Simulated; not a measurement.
**Ni: a trial structure relaxed**

Where does Ni go from the start given, Hg type (P6/mmm, No. 191)?

Computed with an electronic-structure code (DFT PBE, scalar-relativistic, plane waves, PAW, unless a step's input says otherwise).

## (1) The starting structure

It takes space group P6/mmm (No. 191, hexagonal). Conventional cell: a = 3.457 Å, b = 3.457 Å, c = 2.947 Å, α = 90.00°, β = 90.00°, γ = 120.00°. Ni (site symmetry -6m2) is surrounded by 3 Ni at 2.00 Å. Around Ni (site symmetry 6/mmm) lie 12 Ni at 2.48 Å.

As a file:

```cif
data_structure
_symmetry_space_group_name_H-M 'P 1'
_symmetry_Int_Tables_number 1
_cell_length_a 3.4570
_cell_length_b 3.4570
_cell_length_c 2.9468
_cell_angle_alpha 90.000
_cell_angle_beta 90.000
_cell_angle_gamma 120.000
_cell_volume 30.50
loop_
_atom_site_label
_atom_site_type_symbol
_atom_site_fract_x
_atom_site_fract_y
_atom_site_fract_z
_atom_site_occupancy
Ni1 Ni 0.33333 0.66667 0.50000 1
Ni2 Ni 0.00000 0.00000 0.00000 1
Ni3 Ni 0.66667 0.33333 0.50000 1
```

## (2) Quick check of gap, pressure and forces

input.yaml reads:

```yaml
crystal:
  lattice:
    - [3.4570057548, 0.0, 0.0]
    - [-1.7285028774, 2.9938548046, 0.0]
    - [0.0, 0.0, 2.946829585]
  atoms:
    - { symbol: Ni, position: [0.3333333333, 0.6666666667, 0.5], spin: 2.0 }
    - { symbol: Ni, position: [0.0, 0.0, 0.0], spin: 2.0 }
    - { symbol: Ni, position: [0.6666666667, 0.3333333333, 0.5], spin: 2.0 }
basis:
  ecutwfc: 420
kpoints:
  mp_grid: { grid: [6, 6, 6] }
hamiltonian:
  xc: pbe
scf:
  occupations: { method: gaussian, width: 0.1 }
  lower_state_search: "off"
output:
  forces: true
  stress: true
  eigenvalues: true
  populations: true
magnetization:
  spin_polarized: true
```

The log of the run (excerpt; [...] marks lines left out):

```text
[...]
SCF converged after 17 iterations
Magnetization: 1.9690 μB (27.9845 up, 26.0155 down)
Absolute magnetization: 2.1419 μB (∫|ρ↑−ρ↓|, with the PAW one-centre terms)
Spin contamination: 0.0152 ħ² per cell (⟨S²⟩ above its minimum at these occupations)
Per-site moments (μB) at R_I (Å): [(0.6677252505422285, 0.8233100712767973), (0.6967144742212626, 1.023347634097006), (0.6677252505422285, 0.8233100712767973)]
Free energy (F): -17516.551801 eV
[...]
E sigma→0 (E₀):  -17516.537755 eV
Entropy (-TS):   -0.028092 eV (-9.364 meV/atom)
Fermi energy:    19.867299 eV
[...]
--- Forces (eV/Å), atoms counted from 1 ---
  atom   1  Ni    -0.00000000    -0.00000000     0.00000000
  atom   2  Ni     0.00000000    -0.00000000     0.00000000
  atom   3  Ni    -0.00000000    -0.00000000     0.00000000
[...]
--- Stress (GPa, compression-positive) ---
       75.569311       0.000000      -0.000000
        0.000000      75.569311      -0.000000
       -0.000000      -0.000000       1.193083
  P = ⅓ Tr σ = 50.7772 GPa (507.772 kbar)
--- Band table (eV; the first three rows and the last of 56) ---
[...]
--- Löwdin populations: 3 sites ---
  site symbol       q [e]    m [muB]
     0     Ni     17.7849     0.6657
     1     Ni     17.8265     0.6964
     2     Ni     17.7849     0.6657
  spilling = 0.011180 (of n_electrons = 54.000000)
```

Wall time 3 s (1 thread of an x86-64 CPU, shared host); peak memory 0.34 GiB.

By site:

```
atom  moment in the atom's sphere (μB)  Löwdin electrons
 Ni1                              0.67             17.78
 Ni2                              0.70             17.83
 Ni3                              0.67             17.78
```

The Löwdin counts miss 0.60 of the 54 electrons, which the atomic orbitals do not span, so they are no charges.

From the probe: pressure 50.8 GPa, largest force 0.00 eV/Å, gap on this mesh none (metal). With stress or forces this large, a rough relaxation on a coarse mesh goes ahead of the careful one.

## (3) A loose first relaxation

input.yaml reads:

```yaml
crystal:
  lattice:
    - [3.4570057548, 0.0, 0.0]
    - [-1.7285028774, 2.9938548046, 0.0]
    - [0.0, 0.0, 2.946829585]
  atoms:
    - { symbol: Ni, position: [0.3333333333, 0.6666666667, 0.5], spin: 0.73 }
    - { symbol: Ni, position: [0.0, 0.0, 0.0], spin: 0.77 }
    - { symbol: Ni, position: [0.6666666667, 0.3333333333, 0.5], spin: 0.73 }
basis:
  ecutwfc: 420
kpoints:
  mp_grid: { grid: [6, 6, 6] }
hamiltonian:
  xc: pbe
scf:
  occupations: { method: gaussian, width: 0.1 }
  lower_state_search: "off"
output:
  forces: true
  stress: true
  eigenvalues: true
  populations: true
magnetization:
  spin_polarized: true
relax:
  adjacent_minimum: "off"
  f_tol: 0.04
  max_steps: 70
  cell: { stress_tol: 0.4 }
```

The log of the run:

```text
Warning: RAYON_NUM_THREADS=1 ignored (pool sized by the plan → 1); use --threads N
Engine: dft, x86_64-unknown-linux-gnu
Pseudopotentials: kind: paw
Pseudopotential: Ni, paw, valence charge 18, recommended cutoff 420 eV (normal), Ni.paw
Functional definition: PBE
  parameter kappa = 0.804
  parameter beta = 0.06672455060314922
  exchange = pbe_x(kappa = kappa, mu = beta*pi^2/3)
  correlation = pbe_c(beta = beta)
Crystal: 3 atoms, lattice volume = 30.499 Å³
Basis set: ecut = 420 eV, 579 PW (Γ), exchange–correlation on 48×48×40 points (8 copies of the dense FFT grid, shifted against one another)
Bands: 34, of which v1, the nominal top of the filled ones, is band 27 counted from 1 (26 counted from 0)
Symmetry: 24 space group operations
Space group: P6/mmm (ITA 191), of the structure as read, at distance tolerance 3.1e-5 Å
Magnetic group: BNS 191.233 (UNI 1463), of the structure as read, at distance tolerance 3.1e-5 Å
k-points: 28 of 216
Non-local potential: Ni, projectors of the file, l = 0: 3, l = 1: 2, l = 2: 3, l = 3: 1
PAW form: soft (Blöchl's): semilocal exchange-correlation on the pseudo side does not see the compensation charge
PAW one-centre angular grid: Ni, 590 points (default); XC on 64 Gauss nodes
Initial density: superposition of atomic densities (chi_scale 0.1, normalization cell)
Starting moments: Σ|m| = 2.23 μB on 3 of 3 sites
Initial wavefunctions: pseudopotential atomic-orbital guess
Functional: x = pbe(κ = 0.804, μ = 0.2195149727645171), c = pbe(β = 0.06672455060314922)
iter 1 solved again at ethr=2.64e-3 eV; its pass at ethr=3.10e-3 eV (dr2=1.43e0 eV) is discarded
SCF iter   1: F=—  HF=-17516.674529 eV  |F-HF|=—  |Δ(HF+E_count)|=         —  Δρ=5.64e-2 (↑3.33e-2 ↓5.64e-2)  dr2=1.43e0  dr2_m=1.37e-1  M=1.962 μB ∫|m|=1.996 μB  β_m=0.30  ethr=2.64e-3  ⟨swp⟩=1.0  Hψ=8589  notcnv=0
preconditioner: auto → Kerker (q_TF=auto, 3.001 Å⁻¹)  [metal: Δε(μ)=0.027 eV  Ē_g=9.981 eV  σ=0.100 eV  W_gap=0.15  n_scr=20 (ndim 8)  ℏωp=36.8 eV  f_vac=0.000  D(μ)=5.19/eV (n_scr^D=70)]
spin=Collinear: Kerker preconditioning applied to the charge; magnetization (m = ρ↑ − ρ↓) channel mixes plain (no charge-response kernel on spin).
SCF iter   2: F=—  HF=-17516.707857 eV  |F-HF|=—  |Δ(HF+E_count)|=   3.33e-2  Δρ=8.23e-2 (↑3.29e-2 ↓8.23e-2)  dr2=2.60e0  dr2_m=2.12e-1  M=1.813 μB ∫|m|=1.881 μB  β_m=0.30  ethr=2.64e-3  ⟨swp⟩=2.5  Hψ=2505  notcnv=0
SCF iter   3: F=—  HF=-17516.603915 eV  |F-HF|=—  |Δ(HF+E_count)|=   1.04e-1  Δρ=3.92e-2 (↑1.91e-2 ↓3.92e-2)  dr2=6.61e-1  dr2_m=8.62e-2  M=1.976 μB ∫|m|=2.045 μB  β_m=0.30  ethr=2.64e-3  ⟨swp⟩=2.0  Hψ=2626  notcnv=0  defer=66
SCF iter   4: F=—  HF=-17516.558472 eV  |F-HF|=—  |Δ(HF+E_count)|=   4.54e-2  Δρ=8.22e-3 (↑8.22e-3 ↓8.04e-3)  dr2=4.24e-2  dr2_m=9.25e-3  M=1.929 μB ∫|m|=2.024 μB  β_m=0.30  ethr=1.22e-3  ⟨swp⟩=2.0  Hψ=2127  notcnv=0  defer=69
SCF iter   5: F=—  HF=-17516.541950 eV  |F-HF|=—  |Δ(HF+E_count)|=   1.65e-2  Δρ=8.94e-3 (↑6.83e-3 ↓8.94e-3)  dr2=1.23e-2  dr2_m=9.41e-3  M=1.931 μB ∫|m|=2.042 μB  β_m=0.30  ethr=7.86e-5  ⟨swp⟩=2.2  Hψ=3112  notcnv=0  defer=69
SCF iter   6: F=—  HF=-17516.547385 eV  |F-HF|=—  |Δ(HF+E_count)|=   5.43e-3  Δρ=5.71e-3 (↑2.58e-3 ↓5.71e-3)  dr2=4.00e-3  dr2_m=3.53e-3  M=1.922 μB ∫|m|=2.042 μB  β_m=0.30  ethr=2.29e-5  ⟨swp⟩=2.0  Hψ=3211  notcnv=0  defer=68
SCF iter   7: F=—  HF=-17516.548723 eV  |F-HF|=—  |Δ(HF+E_count)|=   1.34e-3  Δρ=4.81e-3 (↑2.33e-3 ↓4.81e-3)  dr2=1.89e-3  dr2_m=3.10e-3  M=1.931 μB ∫|m|=2.060 μB  β_m=1.00  ethr=7.40e-6  ⟨swp⟩=1.0  Hψ=2033  notcnv=0  defer=67
SCF iter   8: F=—  HF=-17516.549831 eV  |F-HF|=—  |Δ(HF+E_count)|=   1.11e-3  Δρ=1.67e-3 (↑1.12e-3 ↓1.67e-3)  dr2=1.78e-4  dr2_m=5.05e-4  M=1.935 μB ∫|m|=2.087 μB  β_m=1.00  ethr=3.50e-6  ⟨swp⟩=2.0  Hψ=3353  notcnv=0  defer=67
SCF iter   9: F=—  HF=-17516.550073 eV  |F-HF|=—  |Δ(HF+E_count)|=   2.43e-4  Δρ=8.50e-4 (↑8.50e-4 ↓7.90e-4)  dr2=1.91e-4  dr2_m=1.20e-4  M=1.940 μB ∫|m|=2.100 μB  β_m=1.00  ethr=3.30e-7  ⟨swp⟩=2.0  Hψ=2686  notcnv=0  defer=67
SCF iter  10: F=—  HF=-17516.550648 eV  |F-HF|=—  |Δ(HF+E_count)|=   5.75e-4  Δρ=5.88e-4 (↑4.32e-4 ↓5.88e-4)  dr2=7.80e-5  dr2_m=4.61e-5  M=1.940 μB ∫|m|=2.103 μB  β_m=0.30  ethr=3.30e-7  ⟨swp⟩=2.0  Hψ=2675  notcnv=0  defer=67
Mixer restart at iter 10: flushing history
spin-set hold released at iteration 10 (site moments contracting): the magnetisation degrees of freedom join the quasi-Newton model from the next iteration; the mixer history was flushed
SCF iter  11: F=—  HF=-17516.551166 eV  |F-HF|=—  |Δ(HF+E_count)|=   5.17e-4  Δρ=8.23e-4 (↑8.23e-4 ↓4.72e-4)  dr2=1.57e-4  dr2_m=7.65e-5  M=1.945 μB ∫|m|=2.110 μB  β_m=0.65  ethr=1.44e-7  ⟨swp⟩=2.1  Hψ=3139  notcnv=0  defer=67
SCF iter  12: F=—  HF=-17516.551818 eV  |F-HF|=—  |Δ(HF+E_count)|=   6.52e-4  Δρ=3.60e-3 (↑7.55e-4 ↓3.60e-3)  dr2=4.17e-3  dr2_m=6.76e-4  M=1.947 μB ∫|m|=2.114 μB  β_m=0.14  ethr=1.44e-7  ⟨swp⟩=2.0  Hψ=3388  notcnv=0  defer=67  recentre
SCF iter  13: F=—  HF=-17516.551430 eV  |F-HF|=—  |Δ(HF+E_count)|=   3.87e-4  Δρ=6.40e-4 (↑6.40e-4 ↓4.81e-4)  dr2=8.86e-6  dr2_m=8.46e-5  M=1.949 μB ∫|m|=2.115 μB  β_m=0.31  ethr=1.44e-7  ⟨swp⟩=2.0  Hψ=3320  notcnv=0  defer=67
SCF iter  14: F=—  HF=-17516.551759 eV  |F-HF|=—  |Δ(HF+E_count)|=   3.29e-4  Δρ=3.48e-4 (↑2.89e-4 ↓3.48e-4)  dr2=4.57e-6  dr2_m=2.72e-5  M=1.960 μB ∫|m|=2.129 μB  β_m=0.59  ethr=1.64e-8  ⟨swp⟩=2.1  Hψ=3400  notcnv=0  defer=67
SCF iter  15: F=—  HF=-17516.551801 eV  |F-HF|=—  |Δ(HF+E_count)|=   4.20e-5  Δρ=2.53e-4 (↑3.66e-5 ↓2.53e-4)  dr2=1.62e-5  dr2_m=4.52e-6  M=1.969 μB ∫|m|=2.140 μB  β_m=0.80  ethr=8.47e-9  ⟨swp⟩=2.3  Hψ=3424  notcnv=0  defer=67
SCF iter  16: F=—  HF=-17516.551802 eV  |F-HF|=—  |Δ(HF+E_count)|=   6.44e-7  Δρ=1.71e-4 (↑5.18e-5 ↓1.71e-4)  dr2=9.79e-6  dr2_m=1.64e-6  M=1.969 μB ∫|m|=2.140 μB  β_m=0.80  ethr=8.47e-9  ⟨swp⟩=2.0  Hψ=2642  notcnv=0  defer=67
SCF iter  17: F=—  HF=-17516.551801 eV  |F-HF|=—  |Δ(HF+E_count)|=   4.81e-7  Δρ=5.04e-5 (↑2.28e-5 ↓5.04e-5)  dr2=9.40e-7  dr2_m=7.91e-8  M=1.969 μB ∫|m|=2.140 μB  β_m=0.74  ethr=8.47e-9  ⟨swp⟩=2.0  Hψ=2602  notcnv=0  defer=67
SCF iter  18: F=-17516.551801 eV  HF=-17516.551801 eV  |F-HF|=4.07e-8  |Δ(HF+E_count)|=   1.45e-7  Δρ=1.24e-5 (↑4.30e-6 ↓1.24e-5)  dr2=5.50e-8  dr2_m=6.08e-9  M=1.969 μB ∫|m|=2.140 μB  ethr=1.85e-10  ⟨swp⟩=7.7  Hψ=8522  notcnv=0
SCF 1 converged in 18 iterations: F = -17516.551801 eV  dr2 = 5.50e-8
relax step   1: F+E_penalty+E_count = -17516.55180105 eV  Δ(F+E_penalty+E_count) = +0.000e0 eV  max|allowed force component| = 3.701e-17 eV/Å  Δτ_max = 0.0000 Å  P = +50.777 GPa  Ω = 30.499 Å³  (18 SCF iters, dr2 threshold 1.00e-7 eV, accepted)
[... from here on, the SCF cycles and remarks between the steps are left out ...]
relax step   2: F+E_penalty+E_count = -17517.64325339 eV  Δ(F+E_penalty+E_count) = -1.091e0 eV  max|allowed force component| = 2.113e-16 eV/Å  Δτ_max = 0.0000 Å  P = +19.988 GPa  Ω = 32.699 Å³  energy of the carried Pulay correction = -1.895e-3 eV  (16 SCF iters, dr2 threshold 3.00e-7 eV, accepted)
relax step   3: F+E_penalty+E_count = -17518.25203752 eV  Δ(F+E_penalty+E_count) = -6.088e-1 eV  max|allowed force component| = 9.406e-17 eV/Å  Δτ_max = 0.0000 Å  P = +6.461 GPa  Ω = 33.413 Å³  energy of the carried Pulay correction = -2.791e-3 eV  (11 SCF iters, dr2 threshold 3.00e-7 eV, accepted)
relax step   4: F+E_penalty+E_count = -17518.58333174 eV  Δ(F+E_penalty+E_count) = -3.313e-1 eV  max|allowed force component| = 1.850e-17 eV/Å  Δτ_max = 0.0000 Å  P = +1.780 GPa  Ω = 33.186 Å³  energy of the carried Pulay correction = -2.993e-3 eV  (13 SCF iters, dr2 threshold 3.00e-7 eV, accepted)
relax step   5: F+E_penalty+E_count = -17518.71070219 eV  Δ(F+E_penalty+E_count) = -1.274e-1 eV  max|allowed force component| = 3.739e-17 eV/Å  Δτ_max = 0.0000 Å  P = -2.130 GPa  Ω = 33.124 Å³  energy of the carried Pulay correction = -3.259e-3 eV  (16 SCF iters, dr2 threshold 3.00e-7 eV, accepted)
relax step   6: F+E_penalty+E_count = -17518.71467345 eV  Δ(F+E_penalty+E_count) = -3.971e-3 eV  max|allowed force component| = 1.966e-17 eV/Å  Δτ_max = 0.0000 Å  P = +1.118 GPa  Ω = 32.621 Å³  energy of the carried Pulay correction = -2.944e-3 eV  (9 SCF iters, dr2 threshold 3.00e-7 eV, accepted)
relax step   7: F+E_penalty+E_count = -17518.71520325 eV  Δ(F+E_penalty+E_count) = -5.298e-4 eV  max|allowed force component| = 8.558e-17 eV/Å  Δτ_max = 0.0000 Å  P = -0.024 GPa  Ω = 32.761 Å³  energy of the carried Pulay correction = -3.050e-3 eV  (9 SCF iters, dr2 threshold 3.00e-7 eV, accepted)
relax step   8: F+E_penalty+E_count = -17518.78112316 eV  Δ(F+E_penalty+E_count) = -6.592e-2 eV  max|allowed force component| = 8.597e-17 eV/Å  Δτ_max = 0.0000 Å  P = +3.759 GPa  Ω = 32.761 Å³  stress off target by 5.53e0 GPa  SCF on the basis re-selected at this cell (its energy is not comparable with the rows above)  (11 SCF iters)
relax step   9: F+E_penalty+E_count = -17518.79302555 eV  Δ(F+E_penalty+E_count) = -1.190e-2 eV  max|allowed force component| = 1.388e-17 eV/Å  Δτ_max = 0.0000 Å  P = +0.863 GPa  Ω = 33.216 Å³  energy of the carried Pulay correction = -2.231e-4 eV  (12 SCF iters, dr2 threshold 3.00e-7 eV, accepted)
relax step  10: F+E_penalty+E_count = -17518.79364316 eV  Δ(F+E_penalty+E_count) = -6.176e-4 eV  max|allowed force component| = 9.252e-17 eV/Å  Δτ_max = 0.0000 Å  P = -0.008 GPa  Ω = 33.364 Å³  energy of the carried Pulay correction = -3.056e-4 eV  (9 SCF iters, dr2 threshold 3.00e-7 eV, accepted)
relax step  11: F+E_penalty+E_count = -17518.79384681 eV  Δ(F+E_penalty+E_count) = -2.036e-4 eV  max|allowed force component| = 9.098e-17 eV/Å  Δτ_max = 0.0000 Å  P = -0.037 GPa  Ω = 33.364 Å³  stress off target by 1.13e-1 GPa  SCF on the basis re-selected at this cell (its energy is not comparable with the rows above)  (7 SCF iters)
basis re-selected at this cell: Δ(F+E_penalty+E_count) = -2.036e-4 eV, ΔP = -0.029 GPa vs the last step (what re-selecting the basis moved, of the pressure what is left beyond the Pulay correction that the steps carried, after the strain that the cell walked since its last selection, with what the two solves' SCF thresholds leave and, on support functions, any second-order correction that the steps lacked; it is no measure of the basis error at this ecutwfc). This SCF's stress stands 1.13e-1 GPa from its target on what of the cell is left free (relax.cell.stress_tol is 4.00e-1 GPa) and its largest allowed force component is 9.10e-17 eV/Å (relax.f_tol is 4.00e-2 eV/Å): within both
SCF converged after 7 iterations
Magnetization: 1.9693 μB (27.9847 up, 26.0153 down)
Absolute magnetization: 2.2264 μB (∫|ρ↑−ρ↓|, with the PAW one-centre terms)
Spin contamination: 0.0241 ħ² per cell (⟨S²⟩ above its minimum at these occupations)
Per-site moments (μB) at R_I (Å): [(0.7137227298910941, 0.9495307203612968), (0.6618347711789744, 0.9997259205071864), (0.7137227298910941, 0.9495307203612968)]
Free energy (F): -17518.793847 eV
Harris-Foulkes:  -17518.793847 eV  (|F-HF|=1.02e-10)
Internal energy: -17518.761260 eV  (E = F + TS)
E sigma→0 (E₀):  -17518.777554 eV
Entropy (-TS):   -0.032586 eV (-10.862 meV/atom)
Fermi energy:    17.669526 eV
--- Per-component energies (eV) ---
  E_band       = -876.493953
  E_kinetic    = 845.928586
  E_local      = -10450.726351  (includes V_loc(G=0)·N_el)
  E_nonlocal   = 1908.630976
  E_hartree    = 4362.345344
  E_xc         = -253.785341
  E_vxc        = -327.213238  (∫ρ·V_xc dr)
  E_paw        = -4890.395679  (= ΣΔE_a)
  E_vpaw       = -1577.806323  (= ΣTr[D̂ρ^β])
  E_aug_tail   = 0.001388  (compensation charges beyond the density's cutoff)
  E_ewald      = -9040.760184
  E_smearing   = -0.032586  (= −TS)
  E_closure    = 0.000000  (closes the sum)
  Σ components = -17518.793847   (vs F -17518.793847, Δ=0.00e0)
--- Forces (eV/Å), atoms counted from 1 ---
  atom   1  Ni     0.00000000    -0.00000000    -0.00000000
  atom   2  Ni     0.00000000    -0.00000000     0.00000000
  atom   3  Ni     0.00000000     0.00000000     0.00000000
  max |Σ_I F_I| component: 1.16e-18 eV/Å
--- Stress (GPa, compression-positive) ---
        0.001107       0.000000       0.000000
        0.000000       0.001107       0.000000
        0.000000       0.000000      -0.113094
  P = ⅓ Tr σ = -0.0370 GPa (-0.370 kbar)
--- Band table (eV; the first three rows and the last of 56) ---
  k-point 0 ↑: bands = ["-85.9768", "-85.9298", "-85.8529", "-46.5231", "-46.5231", "-46.3643", "-46.3643", "-46.2203", "-46.1893", "-46.1893", "-46.0772", "-46.0463", "8.7206", "13.5100", "14.5257", "14.5257", "14.5290", "14.5290", "14.7930", "15.1741", "15.5802", "15.5802", "16.1317", "16.1317", "16.1380", "16.1380", "17.2035", "17.2035", "23.6118", "23.6118", "23.6467", "23.6467", "25.8371", "25.9871"]
[... 3 lines left out ...]
--- Relaxed structure (9 steps of the walk, 9 accepted, 2 SCFs on fresh bases) ---
  F+E_penalty+E_count = -17518.79384681 eV   max|allowed force component| = 9.098e-17 eV/Å   (the final SCF, on the basis selected at the relaxed cell)
  cell:  # Å, volume = 33.3641 Å³
    - [3.9869950327593746, 4.439534119717044e-33, 1.4206509183094538e-34]
    - [-1.9934975163796873, 3.4528389831319886, -2.863385083194664e-34]
    - [1.2109948472833545e-34, -2.1192409827458707e-34, 2.4235779891083307]
  atoms:
    - { symbol: Ni, position: [0.3333333333333333, 0.6666666666666666, 0.49999999999999994] }
    - { symbol: Ni, position: [-5.029836149269807e-34, 3.80615836366531e-34, 0.0] }
    - { symbol: Ni, position: [0.6666666666666666, 0.3333333333333333, 0.49999999999999994] }
--- Löwdin populations: 3 sites ---
  site symbol       q [e]    m [muB]
     0     Ni     17.7678     0.7049
     1     Ni     17.8114     0.6494
     2     Ni     17.7678     0.7049
  spilling = 0.012092 (of n_electrons = 54.000000)
```

It took 25 s on 1 thread of an x86-64 CPU, shared host; peak memory 0.4 GiB.

The steps of the relaxation:

| step | E - E(step 1) (eV/cell) | largest force component (eV/Å) | pressure (GPa) | volume (Å³) |
| --- | --- | --- | --- | --- |
| 1 | 0.0000 | 0.0000 | 50.78 | 30.50 |
| 2 | -1.0915 | 0.0000 | 19.99 | 32.70 |
| 3 | -1.7002 | 0.0000 | 6.46 | 33.41 |
| 4 | -2.0315 | 0.0000 | 1.78 | 33.19 |
| 5 | -2.1589 | 0.0000 | -2.13 | 33.12 |
| 6 | -2.1629 | 0.0000 | 1.12 | 32.62 |
| 7 | -2.1634 | 0.0000 | -0.02 | 32.76 |
| 8 | -2.2293 | 0.0000 | 3.76 | 32.76 |
| 9 | -2.2412 | 0.0000 | 0.86 | 33.22 |
| 10 | -2.2418 | 0.0000 | -0.01 | 33.36 |
| 11 | -2.2420 | 0.0000 | -0.04 | 33.36 |

Step 1 is the start. Steps 8, 11 each repeat the geometry before them on a plane-wave basis chosen anew, so the energy can jump there without any move.

|  | before | after | change |
| --- | --- | --- | --- |
| a (Å) | 3.457 | 3.987 | +15.3 % |
| b (Å) | 3.457 | 3.987 | +15.3 % |
| c (Å) | 2.947 | 2.424 | -17.8 % |
| volume (Å³/atom) | 10.17 | 11.12 | +9.4 % |
| shortest distance (Å) | 1.996 | 2.302 | +15.3 % |
| space group (0.01 Å) | P6/mmm | P6/mmm | same |

The run keeps the 24 symmetry operations of the start, so it could not have lowered the symmetry.

By site:

```
atom  moment in the atom's sphere (μB)  Löwdin electrons
 Ni1                              0.71             17.77
 Ni2                              0.66             17.81
 Ni3                              0.71             17.77
```

The Löwdin counts miss 0.65 of the 54 electrons, which the atomic orbitals do not span, so they are no charges.

(Part 1 of 2 ends here.)
